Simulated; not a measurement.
# Eu (Im-3m): magnetic orders compared

One table from this session's results is given with a row withheld; the runs are named, their logs left out.

Method: DFT PBE, scalar-relativistic, plane waves, PAW.

### The starting structure

The structure is cubic, space group Im-3m (No. 229). The conventional cell has a = 4.382 Å, b = 4.382 Å, c = 4.382 Å, α = 90.00°, β = 90.00°, γ = 90.00°. Eu (site symmetry m-3m) has 8 Eu at 3.79 Å as nearest neighbours.

As a file:

```cif
data_structure
_symmetry_space_group_name_H-M 'Im-3m'
_symmetry_Int_Tables_number 229
_cell_length_a 4.3821
_cell_length_b 4.3821
_cell_length_c 4.3821
_cell_angle_alpha 90.000
_cell_angle_beta 90.000
_cell_angle_gamma 90.000
_cell_volume 84.15
loop_
_atom_site_label
_atom_site_type_symbol
_atom_site_symmetry_multiplicity
_atom_site_Wyckoff_symbol
_atom_site_fract_x
_atom_site_fract_y
_atom_site_fract_z
_atom_site_occupancy
Eu1 Eu 2 a 0.00000 0.00000 0.00000 1
```

An earlier run at PBE left this cell at 42.074 Å³/atom and 0.00 GPa (14×14×14 mesh).

The first run:

input.yaml reads:

```yaml
crystal:
  lattice:
    - [4.3820846082, 0.0, 0.0]
    - [0.0, 4.3820846082, 0.0]
    - [0.0, 0.0, 4.3820846082]
  atoms:
    - { symbol: Eu, position: [0.0, 0.0, 0.0], spin: 7.0 }
    - { symbol: Eu, position: [0.5, 0.5, 0.5], spin: 7.0 }
basis:
  ecutwfc: 420
  ecutrho_ratio: 4
kpoints:
  mp_grid: { grid: [8, 8, 8] }
hamiltonian:
  xc: pbe
scf:
  occupations: { method: gaussian, width: 0.05 }
  lower_state_search: "off"
output:
  forces: true
  stress: true
  eigenvalues: true
  populations: true
magnetization:
  spin_polarized: true
```

Run with:

```sh
$ dft run input.yaml --threads 2 --pin off --max-ram 5120MiB --backend cpu --events-out ev --progress --plain --runs-dir out
```

Steps of the session up to this table: Ferromagnetic, larger cell; Antiferromagnetic, propagation vector (1, 1, 1); Antiferromagnetic, propagation vector (1/2, 1/2, 0); No spin polarisation.

One of the session's tables, all rows but one given; the rest of the session is left out.

| order | above the lowest (meV/atom) | largest moment (μB) | pressure (GPa) |
| --- | --- | --- | --- |
| ferromagnetic | ? | ? | ? |
| antiferromagnetic, propagation vector (1, 1, 1) | 41.4 | 6.89 | 0.1 |
| antiferromagnetic, propagation vector (1/2, 1/2, 0) | 6.2 | 6.97 | 0.0 |
| no spin polarisation | 7292.6 | 0.00 | -4.1 |

Estimate the missing values for ferromagnetic.

The run gave: above the lowest (meV/atom): 0.0; largest moment (μB): 7.00; pressure (GPa): 0.0. In the column «above the lowest (meV/atom)» it is the lowest.

The first row is the run of the earlier session that started with parallel moments (-8766.4693 eV/atom). A larger cell is measured against the parallel state in that same cell where that was run, so that mesh errors cancel.

The work goes on in this order: antiferromagnetic, propagation vector (1/2, 1/2, 0), as the task asked, though it isn't the lowest.

Limits of these values: Only these orders were tried, at zero temperature; the one found in experiment may not be among them. Warnings in the runs' records: given moment on shells, negative dielectric reading.

Wall times, where recorded: PBE single point (6 runs), 4.4 to 29 s each; PBE cell relaxation (2 atoms), 2.4 min. They ran on 2 threads of Intel Xeon Platinum 8488C (Sapphire Rapids). This isn't a like-for-like benchmark. The hosts were shared, so the times are rough. The program was a development build.
